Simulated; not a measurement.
# B: what a guessed cell relaxes into, part 4 of 4

Aim: relax a trial structure of B and see where it ends, then test the end with a random kick.

DFT PBE, scalar-relativistic, plane waves, PAW. Earlier steps stand in the parts before.

## Step 9: Final relaxation (after the kick)

input.yaml reads:

```yaml
crystal:
  lattice:
    - [2.8786665975, 0.0, 0.0]
    - [0.0, 5.1951873614, 0.0]
    - [-0.9510045491, 0.0, 2.7583076472]
  atoms:
    - { symbol: B, position: [0.4645802239, 0.4787194531, 0.5967151581] }
    - { symbol: B, position: [0.5354197761, 0.9787194531, 0.4032848419] }
    - { symbol: B, position: [0.1634170438, 0.9814865486, 0.8071196959] }
    - { symbol: B, position: [0.8365829562, 0.4814865486, 0.1928803041] }
    - { symbol: B, position: [0.3326333229, 0.2897799868, 0.0894412025] }
    - { symbol: B, position: [0.6673666771, 0.7897799868, 0.9105587975] }
basis:
  ecutwfc: 420
kpoints:
  mp_grid: { grid: [14, 8, 14] }
hamiltonian:
  xc: pbe
scf:
  occupations: { method: gaussian, width: 0.1 }
output:
  forces: true
  stress: true
  eigenvalues: true
relax:
  adjacent_minimum: "off"
  f_tol: 0.01
  max_steps: 80
  cell: { stress_tol: 0.05 }
```

Started as:

```console
$ dft run input.yaml --threads 1 --pin off --max-ram 2560MiB --backend cpu --events-out ev --progress --plain --runs-dir out
```

Log:

```text
Warning: RAYON_NUM_THREADS=1 ignored (pool sized by the plan → 1); use --threads N
Engine: dft, aarch64-unknown-linux-gnu
Pseudopotentials: kind: paw
Pseudopotential: B, paw, valence charge 3, recommended cutoff 420 eV (normal), B.paw
Functional definition: PBE
  parameter kappa = 0.804
  parameter beta = 0.06672455060314922
  exchange = pbe_x(kappa = kappa, mu = beta*pi^2/3)
  correlation = pbe_c(beta = beta)
Crystal: 6 atoms, lattice volume = 41.251 Å³
Basis set: ecut = 420 eV, 795 PW (Γ), exchange–correlation on 40×72×40 points (8 copies of the dense FFT grid, shifted against one another)
Bands: 15, of which v1, the nominal top of the filled ones, is band 9 counted from 1 (8 counted from 0)
Symmetry: 2 space group operations
Space group: P21 (ITA 4), of the structure as read, at distance tolerance 3.5e-5 Å
k-points: 500 of 1568 (time reversal used)
Non-local potential: B, projectors of the file, l = 0: 2, l = 1: 2, l = 2: 1
PAW form: soft (Blöchl's): semilocal exchange-correlation on the pseudo side does not see the compensation charge
PAW one-centre angular grid: B, 110 points (default); XC on 64 Gauss nodes
Initial density: superposition of atomic densities (neutral atoms: chi_scale 0, normalization atom), corrected by the library's trained network
Initial wavefunctions: pseudopotential atomic-orbital guess
Functional: x = pbe(κ = 0.804, μ = 0.2195149727645171), c = pbe(β = 0.06672455060314922)
SCF iter   1: F=—  HF=-933.653240 eV  |F-HF|=—  |Δ(HF+E_count)|=         —  Δρ=6.30e-3  dr2=1.20e-2  ethr=1.77e-3  ⟨swp⟩=6.1  Hψ=43350  notcnv=0  defer=164
preconditioner: auto → none  [metal: Δε(μ)=0.006 eV  Ē_g=12.013 eV  σ=0.100 eV  W_gap=0.03  n_scr=6 (ndim 8)  ℏωp=24.5 eV  f_vac=0.000  D(μ)=0.91/eV (n_scr^D=2)  sad-step TF]
SCF iter   2: F=—  HF=-933.651803 eV  |F-HF|=—  |Δ(HF+E_count)|=   1.44e-3  Δρ=3.74e-3  dr2=4.46e-3  ethr=6.67e-5  ⟨swp⟩=1.0  Hψ=11571  notcnv=0  defer=167
SCF iter   3: F=—  HF=-933.650723 eV  |F-HF|=—  |Δ(HF+E_count)|=   1.08e-3  Δρ=1.96e-4  dr2=8.93e-6  ethr=2.48e-5  ⟨swp⟩=2.7  Hψ=11652  notcnv=0  defer=167
SCF iter   4: F=—  HF=-933.650730 eV  |F-HF|=—  |Δ(HF+E_count)|=   7.42e-6  Δρ=4.37e-5  dr2=9.61e-7  ethr=4.96e-8  ⟨swp⟩=2.6  Hψ=11149  notcnv=0  defer=167
iter 5 did not close the SCF: its close was put off for the readings that it lacked (scf_convergence_deferred on its scf_iter line)
SCF iter   5: F=-933.650730 eV  HF=-933.650730 eV  |F-HF|=1.36e-9  |Δ(HF+E_count)|=   2.99e-7  Δρ=4.86e-6  dr2=5.91e-9  ethr=5.34e-9  ⟨swp⟩=2.6  Hψ=11144  notcnv=0  defer=167
SCF iter   6: F=-933.650730 eV  HF=-933.650730 eV  |F-HF|=5.57e-11  |Δ(HF+E_count)|=   2.45e-9  Δρ=8.47e-7  dr2=1.55e-10  ethr=3.28e-11  ⟨swp⟩=5.2  Hψ=32236  notcnv=0
SCF 1 converged in 6 iterations: F = -933.650730 eV  dr2 = 1.55e-10
relax step   1: F+E_penalty+E_count = -933.65073009 eV  Δ(F+E_penalty+E_count) = +0.000e0 eV  max|allowed force component| = 6.272e-2 eV/Å  Δτ_max = 0.0000 Å  P = -0.025 GPa  Ω = 41.251 Å³  (6 SCF iters, dr2 threshold 1.00e-7 eV, accepted)
Crystal: 6 atoms, lattice volume = 41.231 Å³
Initial density: handed on by an earlier stage of this run
Initial wavefunctions: those handed on with the density
iter 1 solved again at ethr=3.37e-6 eV; its pass at ethr=3.10e-3 eV (dr2=6.06e-4 eV) is discarded
SCF iter   1: F=—  HF=-933.653578 eV  |F-HF|=—  |Δ(HF+E_count)|=         —  Δρ=1.11e-3  dr2=6.12e-4  ethr=3.37e-6  ⟨swp⟩=2.7  Hψ=46171  notcnv=0
preconditioner: auto → none  [metal: Δε(μ)=0.004 eV  Ē_g=12.018 eV  σ=0.100 eV  W_gap=0.02  n_scr=6 (ndim 8)  ℏωp=24.5 eV  f_vac=0.000  D(μ)=0.91/eV (n_scr^D=2)]
SCF iter   2: F=—  HF=-933.653384 eV  |F-HF|=—  |Δ(HF+E_count)|=   1.94e-4  Δρ=3.29e-4  dr2=4.05e-5  ethr=3.37e-6  ⟨swp⟩=2.3  Hψ=11821  notcnv=0
SCF iter   3: F=—  HF=-933.653376 eV  |F-HF|=—  |Δ(HF+E_count)|=   8.39e-6  Δρ=5.56e-5  dr2=4.88e-7  ethr=2.25e-7  ⟨swp⟩=2.9  Hψ=12108  notcnv=0
iter 4 did not close the SCF: its close was put off for the readings that it lacked (scf_convergence_deferred on its scf_iter line)
SCF iter   4: F=-933.653376 eV  HF=-933.653376 eV  |F-HF|=5.93e-9  |Δ(HF+E_count)|=   1.58e-7  Δρ=7.23e-6  dr2=7.17e-9  ethr=2.71e-9  ⟨swp⟩=1.9  Hψ=10597  notcnv=0
iter 5 did not close the SCF: its close was put off for the readings that it lacked (scf_convergence_deferred on its scf_iter line)
SCF iter   5: F=-933.653376 eV  HF=-933.653376 eV  |F-HF|=1.20e-10  |Δ(HF+E_count)|=   6.61e-9  Δρ=8.82e-7  dr2=1.19e-10  ethr=3.98e-11  ⟨swp⟩=2.1  Hψ=11952  notcnv=0
SCF iter   6: F=-933.653376 eV  HF=-933.653376 eV  |F-HF|=1.36e-12  |Δ(HF+E_count)|=  1.35e-10  Δρ=1.24e-7  dr2=3.03e-12  ethr=1.00e-12  ⟨swp⟩=1.8  Hψ=29581  notcnv=0
SCF 2 converged in 6 iterations: F = -933.653376 eV  dr2 = 3.03e-12
relax step   2: F+E_penalty+E_count = -933.65337601 eV  Δ(F+E_penalty+E_count) = -2.646e-3 eV  max|allowed force component| = 7.824e-2 eV/Å  Δτ_max = 0.0025 Å  P = -0.004 GPa  Ω = 41.231 Å³  energy of the carried Pulay correction = +4.663e-5 eV  (6 SCF iters, dr2 threshold 6.00e-7 eV, accepted)
Crystal: 6 atoms, lattice volume = 41.217 Å³
iter 1 solved again at ethr=5.90e-6 eV; its pass at ethr=3.10e-3 eV (dr2=1.06e-3 eV) is discarded
SCF iter   1: F=—  HF=-933.655164 eV  |F-HF|=—  |Δ(HF+E_count)|=         —  Δρ=1.48e-3  dr2=1.08e-3  ethr=5.90e-6  ⟨swp⟩=2.0  Hψ=43812  notcnv=0
preconditioner: auto → none  [metal: Δε(μ)=0.007 eV  Ē_g=12.019 eV  σ=0.100 eV  W_gap=0.04  n_scr=6 (ndim 8)  ℏωp=24.5 eV  f_vac=0.000  D(μ)=0.93/eV (n_scr^D=2)]
SCF iter   2: F=—  HF=-933.654799 eV  |F-HF|=—  |Δ(HF+E_count)|=   3.64e-4  Δρ=4.12e-4  dr2=5.77e-5  ethr=5.90e-6  ⟨swp⟩=2.3  Hψ=11674  notcnv=0
SCF iter   3: F=—  HF=-933.654787 eV  |F-HF|=—  |Δ(HF+E_count)|=   1.21e-5  Δρ=8.34e-5  dr2=1.05e-6  ethr=3.21e-7  ⟨swp⟩=2.7  Hψ=12138  notcnv=0
iter 4 did not close the SCF: its close was put off for the readings that it lacked (scf_convergence_deferred on its scf_iter line)
SCF iter   4: F=-933.654788 eV  HF=-933.654788 eV  |F-HF|=5.76e-9  |Δ(HF+E_count)|=   2.85e-7  Δρ=8.62e-6  dr2=1.09e-8  ethr=5.85e-9  ⟨swp⟩=1.1  Hψ=7635  notcnv=0
iter 5 did not close the SCF: its close was put off for the readings that it lacked (scf_convergence_deferred on its scf_iter line)
SCF iter   5: F=-933.654788 eV  HF=-933.654788 eV  |F-HF|=1.46e-10  |Δ(HF+E_count)|=   7.99e-9  Δρ=1.16e-6  dr2=2.14e-10  ethr=6.05e-11  ⟨swp⟩=2.5  Hψ=11909  notcnv=0
SCF iter   6: F=-933.654788 eV  HF=-933.654788 eV  |F-HF|=3.30e-12  |Δ(HF+E_count)|=  1.76e-10  Δρ=1.71e-7  dr2=4.83e-12  ethr=1.19e-12  ⟨swp⟩=2.0  Hψ=31555  notcnv=0
SCF 3 converged in 6 iterations: F = -933.654788 eV  dr2 = 4.83e-12
relax step   3: F+E_penalty+E_count = -933.65478753 eV  Δ(F+E_penalty+E_count) = -1.412e-3 eV  max|allowed force component| = 2.731e-2 eV/Å  Δτ_max = 0.0055 Å  P = +0.006 GPa  Ω = 41.217 Å³  energy of the carried Pulay correction = +8.031e-5 eV  (6 SCF iters, dr2 threshold 6.00e-7 eV, accepted)
[... 12 lines left out ...]
relax step   4: F+E_penalty+E_count = -933.65490188 eV  Δ(F+E_penalty+E_count) = -1.143e-4 eV  max|allowed force component| = 8.005e-3 eV/Å  Δτ_max = 0.0020 Å  P = -0.015 GPa  Ω = 41.227 Å³  energy of the carried Pulay correction = +5.782e-5 eV  (6 SCF iters, dr2 threshold 6.48e-8 eV, accepted)
[... 13 lines left out ...]
relax step   5: F+E_penalty+E_count = -933.65491768 eV  Δ(F+E_penalty+E_count) = -1.580e-5 eV  max|allowed force component| = 3.397e-3 eV/Å  Δτ_max = 0.0011 Å  P = -0.005 GPa  Ω = 41.226 Å³  energy of the carried Pulay correction = +5.929e-5 eV  (6 SCF iters, dr2 threshold 4.25e-8 eV, accepted)
Crystal: 6 atoms, lattice volume = 41.224 Å³
iter 1 solved again at ethr=4.58e-8 eV; its pass at ethr=3.10e-3 eV (dr2=8.24e-6 eV) is discarded
SCF iter   1: F=—  HF=-933.654930 eV  |F-HF|=—  |Δ(HF+E_count)|=         —  Δρ=1.28e-4  dr2=8.21e-6  ethr=4.58e-8  ⟨swp⟩=1.7  Hψ=43355  notcnv=0
preconditioner: auto → none  [metal: Δε(μ)=0.008 eV  Ē_g=12.019 eV  σ=0.100 eV  W_gap=0.04  n_scr=6 (ndim 8)  ℏωp=24.5 eV  f_vac=0.000  D(μ)=0.93/eV (n_scr^D=2)]
SCF iter   2: F=—  HF=-933.654930 eV  |F-HF|=—  |Δ(HF+E_count)|=   3.31e-8  Δρ=3.77e-5  dr2=4.81e-7  ethr=4.56e-8  ⟨swp⟩=2.1  Hψ=11685  notcnv=0
iter 3 did not close the SCF: its close was put off for the readings that it lacked (scf_convergence_deferred on its scf_iter line)
SCF iter   3: F=-933.654930 eV  HF=-933.654930 eV  |F-HF|=4.89e-9  |Δ(HF+E_count)|=   1.05e-7  Δρ=7.78e-6  dr2=7.52e-9  ethr=2.67e-9  ⟨swp⟩=2.7  Hψ=12067  notcnv=0
iter 4 did not close the SCF: its close was put off for the readings that it lacked (scf_convergence_deferred on its scf_iter line)
SCF iter   4: F=-933.654930 eV  HF=-933.654930 eV  |F-HF|=8.29e-11  |Δ(HF+E_count)|=   5.21e-9  Δρ=8.68e-7  dr2=9.90e-11  ethr=4.18e-11  ⟨swp⟩=2.0  Hψ=11776  notcnv=0
iter 5 did not close the SCF: its close was put off for the readings that it lacked (scf_convergence_deferred on its scf_iter line)
SCF iter   5: F=-933.654930 eV  HF=-933.654930 eV  |F-HF|=1.02e-12  |Δ(HF+E_count)|=  9.24e-11  Δρ=7.78e-8  dr2=9.91e-13  ethr=1.00e-12  ⟨swp⟩=2.0  Hψ=11661  notcnv=0
SCF iter   6: F=-933.654930 eV  HF=-933.654930 eV  |F-HF|=5.68e-13  |Δ(HF+E_count)|=  1.36e-12  Δρ=1.18e-8  dr2=3.48e-14  ethr=1.00e-12  ⟨swp⟩=1.2  Hψ=18498  notcnv=0
SCF 6 converged in 6 iterations: F = -933.654930 eV  dr2 = 3.48e-14
relax step   6: F+E_penalty+E_count = -933.65493004 eV  Δ(F+E_penalty+E_count) = -1.236e-5 eV  max|allowed force component| = 1.220e-3 eV/Å  Δτ_max = 0.0005 Å  P = +0.011 GPa  Ω = 41.224 Å³  energy of the carried Pulay correction = +6.504e-5 eV  (6 SCF iters, dr2 threshold 3.39e-8 eV, accepted)
Initial wavefunctions: pseudopotential atomic-orbital guess (no wavefunctions were taken with the density)
iter 1 solved again at ethr=5.48e-9 eV; its pass at ethr=3.10e-3 eV (dr2=9.86e-7 eV) is discarded
SCF iter   1: F=—  HF=-933.654923 eV  |F-HF|=—  |Δ(HF+E_count)|=         —  Δρ=3.04e-5  dr2=3.55e-8  ethr=5.48e-9  ⟨swp⟩=3.3  Hψ=64889  notcnv=0
SCF iter   2: F=—  HF=-933.654926 eV  |F-HF|=—  |Δ(HF+E_count)|=   2.88e-6  Δρ=1.55e-5  dr2=9.30e-9  ethr=1.97e-10  ⟨swp⟩=2.2  Hψ=12024  notcnv=0
iter 3 did not close the SCF: its close was put off for the readings that it lacked (scf_convergence_deferred on its scf_iter line)
SCF iter   3: F=-933.654926 eV  HF=-933.654926 eV  |F-HF|=2.39e-11  |Δ(HF+E_count)|=   6.81e-8  Δρ=3.63e-7  dr2=4.68e-11  ethr=5.17e-11  ⟨swp⟩=2.0  Hψ=11993  notcnv=0
iter 4 did not close the SCF: its close was put off for the readings that it lacked (scf_convergence_deferred on its scf_iter line)
SCF iter   4: F=-933.654926 eV  HF=-933.654926 eV  |F-HF|=1.93e-12  |Δ(HF+E_count)|=  9.89e-12  Δρ=1.24e-7  dr2=2.05e-12  ethr=1.00e-12  ⟨swp⟩=1.0  Hψ=7500  notcnv=0
Step cancelled. What follows is not a result of the run: it is the report of the last solve that finished, which converged after 6 SCF iterations.
Free energy (F): -933.654930 eV
Harris-Foulkes:  -933.654930 eV  (|F-HF|=5.68e-13)
Internal energy: -933.650277 eV  (E = F + TS)
E sigma→0 (E₀):  -933.652604 eV
Entropy (-TS):   -0.004653 eV (-0.775 meV/atom)
Fermi energy:    10.229120 eV
--- Per-component energies (eV) ---
  E_band       = 62.226350
  E_kinetic    = 296.375179
  E_local      = -105.436878  (includes V_loc(G=0)·N_el)
  E_nonlocal   = 68.421768
  E_hartree    = 24.404751
  E_xc         = -193.586786
  E_vxc        = -229.969579  (∫ρ·V_xc dr)
  E_paw        = -471.564125  (= ΣΔE_a)
  E_vpaw       = -15.973626  (= ΣTr[D̂ρ^β])
  E_aug_tail   = -0.000017  (compensation charges beyond the density's cutoff)
  E_ewald      = -552.264170
  E_smearing   = -0.004653  (= −TS)
  E_closure    = 0.000000  (closes the sum)
  Σ components = -933.654930   (vs F -933.654930, Δ=0.00e0)
--- Forces (eV/Å), atoms counted from 1 ---
  atom   1  B     -0.00079381    -0.00097651    -0.00121985
  atom   2  B      0.00079381    -0.00097651     0.00121985
  atom   3  B     -0.00091412     0.00038325    -0.00041913
  atom   4  B      0.00091412     0.00038325     0.00041913
  atom   5  B     -0.00012865     0.00059321    -0.00114820
  atom   6  B      0.00012865     0.00059321     0.00114820
  max |Σ_I F_I| component: 8.76e-8 eV/Å
--- Stress (GPa, compression-positive) ---
       -0.391162       0.000000      -0.005897
        0.000000      -0.372891       0.000000
       -0.005896       0.000000      -0.342606
  P = ⅓ Tr σ = -0.3689 GPa (-3.689 kbar)
--- Band table (eV; the first three rows and the last of 500) ---
  k-point 0: bands = ["-5.8625", "-2.4694", "-0.3996", "6.0649", "6.5809", "7.9287", "8.5414", "9.0730", "12.5982", "13.4683", "14.4098", "14.5465", "15.4840", "15.6939", "16.4619"]
  k-point 1: bands = ["-5.7865", "-2.4038", "-0.3203", "5.6173", "6.4176", "7.7430", "8.5727", "9.1722", "11.8815", "13.7256", "13.8863", "15.0979", "15.5735", "15.9854", "16.6098"]
  k-point 2: bands = ["-5.5590", "-2.2087", "-0.0851", "4.5143", "5.9638", "7.4019", "8.5869", "9.3012", "10.6512", "13.2513", "13.9324", "15.6005", "15.6966", "16.4979", "17.2198"]
  k-point 499: bands = ["-0.2167", "-0.2167", "0.3627", "0.3627", "4.1676", "4.1676", "6.4370", "6.4370", "7.4770", "7.4770", "12.9632", "12.9632", "16.5895", "16.5895", "18.5154"]
End of that report.
Error: SIGTERM received: cancelled by the caller after 4 completed SCF iterations
```

Wall time 4 min (1 thread of Arm Neoverse V1, shared host).

The run hit its time limit, so its numbers aren't used.

## Step 10: Outcome

What follows sums up all 4 parts. Changes of volume or cell count from the first structure of part 1.

| quantity | value |
| --- | --- |
| symmetry at the first end (tolerance 0.05 Å) | space group Pm-3m (No. 221) |
| conventional cell | a = 2.696 Å, b = 2.696 Å, c = 2.696 Å, α = 90.00°, β = 90.00°, γ = 90.00° |
| volume | 6.53 Å³/atom |
| energy over the standard state | +0.78 eV/atom |
| gap on the mesh | none (metal) |

**Reading.** The space group Pm-3m (No. 221) is kept, and the volume per atom shrinks by 25.3 % from the first guess. It lies above the element's standard state, so it is metastable at best. The kicked cell fell well below the first end on the coarse mesh, so that end is a saddle point or a shallow minimum.
